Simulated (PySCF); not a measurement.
# C₆H₁₀NP: a tour of settings, part 2 of 2

PySCF 2.14.0. Atoms count from 0.

**5. Shielding tensors: KT3/pcSseg-1**

What the job is given:

```
{"job": {"kind": "nmr", "xc": "KT3", "basis": "pcSseg-1", "pop": true}, "charge": 0, "multiplicity": 1}
C     -2.332496     0.796150    -0.945883
C     -1.809218     0.369331     0.425125
N     -0.539357    -0.303032     0.315657
C     -0.412791    -1.628369     0.089985
P      1.208233    -2.157410    -0.099629
C      1.728534    -0.477653     0.130226
C      3.150920    -0.018414     0.117692
C      0.655358     0.339826     0.330386
H     -3.292824     1.294468    -0.842371
H     -2.456057    -0.073365    -1.587428
H     -1.631727     1.478966    -1.420957
H     -1.684923     1.246746     1.066196
H     -2.523254    -0.309019     0.900755
H     -1.297909    -2.239741     0.056962
H      3.202675     1.062355     0.237944
H      3.712515    -0.486482     0.925728
H      3.633086    -0.290376    -0.820386
H      0.680477     1.402335     0.501676
```

Method: GIAO KT3/pcSseg-1 NMR shielding, non-relativistic, gas phase.

Standard output:

```text
coarse grid: 15408 points
cycle   1  E = -637.8451561886  dE =  9.790e-01  |g| = 5.717e-01  |ddm| = 4.043e+00
cycle   2  E = -637.7066400965  dE =  1.385e-01  |g| = 9.082e-01  |ddm| = 1.622e+00
cycle   3  E = -637.9266146153  dE = -2.200e-01  |g| = 2.245e-01  |ddm| = 1.180e+00
cycle   4  E = -637.9389904907  dE = -1.238e-02  |g| = 6.110e-02  |ddm| = 2.732e-01
cycle   5  E = -637.9396408707  dE = -6.504e-04  |g| = 3.934e-02  |ddm| = 1.275e-01
cycle   6  E = -637.9401126584  dE = -4.718e-04  |g| = 6.381e-03  |ddm| = 5.014e-02
cycle   7  E = -637.9401212685  dE = -8.610e-06  |g| = 2.387e-03  |ddm| = 7.235e-03
final grid: 143888 points
cycle   8  E = -637.9486608103  dE = -2.537e-04  |g| = 1.171e-02  |ddm| = 6.041e-02
cycle   9  E = -637.9485592526  dE =  1.016e-04  |g| = 2.157e-02  |ddm| = 3.277e-02
cycle  10  E = -637.9486743063  dE = -1.151e-04  |g| = 5.478e-03  |ddm| = 3.133e-02
cycle  11  E = -637.9486813740  dE = -7.068e-06  |g| = 2.731e-03  |ddm| = 8.623e-03
cycle  12  E = -637.9486834668  dE = -2.093e-06  |g| = 4.047e-04  |ddm| = 3.227e-03
cycle  13  E = -637.9486835163  dE = -4.954e-08  |g| = 1.149e-04  |ddm| = 6.645e-04
cycle  14  E = -637.9486835187  dE = -2.356e-09  |g| = 6.843e-05  |ddm| = 1.679e-04
cycle  15  E = -637.9486835199  dE = -1.235e-09  |g| = 1.147e-05  |ddm| = 7.525e-05
cycle  16  E = -637.9486835199  dE = -3.570e-11  |g| = 2.444e-06  |ddm| = 1.216e-05
converged SCF energy = -637.9486835199

GIAO shielding tensors (ppm)
atom      isotropic    diamagn.    paramagn.     s11        s22        s33       span
  0 C      162.795     247.627     -84.833    148.262    155.355    184.767     36.505
  1 C      133.722     246.475    -112.753    113.207    120.312    167.647     54.440
  2 N       65.708     333.490    -267.782     -9.042     46.555    159.612    168.654
  3 C       41.042     257.873    -216.831    -70.333     70.140    123.320    193.653
  4 P      234.627     972.175    -737.548    109.002    149.310    445.569    336.566
  5 C       44.731     270.774    -226.043    -50.390     34.508    150.075    200.465
  6 C      165.673     244.597     -78.924    151.415    158.733    186.871     35.455
  7 C       64.757     256.027    -191.271     -4.461     86.815    111.915    116.376
  8 H       30.565      27.732       2.832     26.889     27.136     37.669     10.779
  9 H       30.230      30.672      -0.442     25.964     30.023     34.705      8.741
 10 H       30.308      31.690      -1.382     25.991     30.108     34.824      8.832
 11 H       27.613      31.614      -4.000     23.046     27.600     32.193      9.147
 12 H       27.780      30.403      -2.624     23.372     27.685     32.282      8.910
 13 H       24.112      33.167      -9.055     21.786     23.256     27.294      5.508
 14 H       29.517      30.226      -0.709     24.542     28.985     35.024     10.482
 15 H       28.988      27.435       1.553     24.266     27.451     35.249     10.983
 16 H       28.983      28.188       0.795     24.210     27.726     35.011     10.802
 17 H       24.783      36.639     -11.856     21.564     25.031     27.755      6.191
```

Run time: 44 s. Hardware: 1 thread of Arm Neoverse V2, shared host; peak memory 0.72 GiB.

Shifts follow as δ = σ(reference) − σ, with reference shieldings (ppm) from runs at the same level and on the same kind of geometry: 1H TMS 31.76, 13C TMS 184.7, 15N NH3 264.4, 31P PH3 612.2. The references are single molecules in the gas phase, so shifts against H2O, NH3, PH3, H3PO4 or CFCl3 are not on the usual liquid scales and can be off by tens of ppm. Atoms listed in one row are averaged.

```
        atoms                                         environment  σ (ppm)  δ (ppm)
           C3                 aromatic CH next to a ring nitrogen     41.0    143.7
           C5                         substituted aromatic carbon     44.7    140.0
           C7                 aromatic CH next to a ring nitrogen     64.8    120.0
           C1                                 sp3 CH2 bonded to N    133.7     51.0
           C0                                       methyl carbon    162.8     21.9
           C6                   methyl carbon on an aromatic ring    165.7     19.0
          H13  hydrogen on an aromatic CH next to a ring nitrogen    24.11     7.65
          H17  hydrogen on an aromatic CH next to a ring nitrogen    24.78     6.98
     H11, H12                  hydrogen on an sp3 CH2 bonded to N    27.70     4.06
H14, H15, H16     hydrogen on a methyl carbon on an aromatic ring    29.16     2.60
  H8, H9, H10                         hydrogen on a methyl carbon    30.37     1.39
           N2                          pyrrole-type ring nitrogen     65.7    198.7
           P4      phosphorus bonded to 2 C, in a 5-membered ring    234.6    377.6
```

Charges from the same density, by scheme (e):

```
atoms  Mulliken    IAO  Hirshfeld  ESP fit
   C0     -0.17  -0.41      -0.09    -0.20
   C1      0.04  -0.14       0.01     0.20
   N2     -0.54  -0.05       0.01    -0.03
   C3     -0.09  -0.33      -0.08    -0.20
   P4      0.33   0.22      -0.02    -0.21
   C5     -0.65  -0.23      -0.08     0.26
   C6     -0.03  -0.40      -0.10    -0.50
   C7      0.33  -0.11      -0.03    -0.36
```

Mayer bond orders: C0–C1 1.07, C1–N2 0.93, N2–C3 1.21, C3–P4 1.41, P4–C5 1.21, C5–C6 1.09, C5–C7 1.47, C7–N2 1.09.

Ring of atoms N2, C3, P4, C5, C7: NICS(0) -12.4, NICS(1) -10.3, NICS(1)zz -25.3 ppm (means of both faces).

**6. TDDFT and polarisability: B97-D/pcSseg-0**

Same as in step 5 but for these lines:

```diff
@@ -1,2 +1,2 @@
-{"job": {"kind": "nmr", "xc": "KT3", "basis": "pcSseg-1", "pop": true}, "charge": 0, "multiplicity": 1}
+{"job": {"kind": "uv", "xc": "B97-D", "basis": "pcSseg-0", "nstates": 25, "ntriplets": 5, "tda": true, "scf": {"max_cycle": 96}}, "charge": -1, "multiplicity": 1}
 C     -2.332496     0.796150    -0.945883
```

Level: B97-D/pcSseg-0.

Standard output:

```text
RuntimeError: Electron number 69 and spin 0 are not consistent
Note mol.spin = 2S = Nalpha - Nbeta, not 2S+1
```

Hardware: 1 thread of Arm Neoverse V2, shared host.

Why it failed: Charge and multiplicity don't fit the number of electrons: an even count needs an odd multiplicity, and the reverse. Cure: mend the charge or the multiplicity.

**7. What came out**

This closing draws on all 2 parts.

| quantity | value |
| --- | --- |
| largest coupling of the table (BHandHLYP/pcSseg-0) | 1J(C,H) C3–H13, 211.2 Hz |
| lowest singlet (HF/def2-SVPD) | 5.39 eV (230 nm), f = 0.127 |
| 13C shifts against TMS (KT3/pcSseg-1) | 143.7, 140.0, 120.0, 51.0, 21.9, 19.0 ppm |
| 1H shifts against TMS (KT3/pcSseg-1, means over atoms taken as alike) | 7.65, 6.98, 4.06, 2.60, 1.39 ppm |
| 15N shifts against NH3 (KT3/pcSseg-1) | 198.7 ppm |
| 31P shifts against PH3 (KT3/pcSseg-1) | 377.6 ppm |
| property runs in this session | 5, of which 2 failed and 0 gave unsound results |

In words: Single values in the summary come from the first run of each kind that ended normally (BHandHLYP/pcSseg-0; KT3/pcSseg-1; HF/def2-SVPD), which need not be the best level. Of the pairs tabulated at BHandHLYP/pcSseg-0, C3–H13 couples most strongly (211.2 Hz; Fermi contact 209.7 Hz). Couplings across rotatable bonds belong to this one conformer; where others are populated, the observed values are averages. The first singlet state (HOMO→LUMO+3 0.30, HOMO→LUMO+1 0.27) lies at 5.39 eV and is bright. At KT3/pcSseg-1: Shielding is most anisotropic at P4 (span 337 ppm, paramagnetic term -738 ppm). NICS(1)zz of -25 ppm above the planar ring from N2 marks a diatropic (aromatic) ring current. Couplings from bases without tight functions are rough.
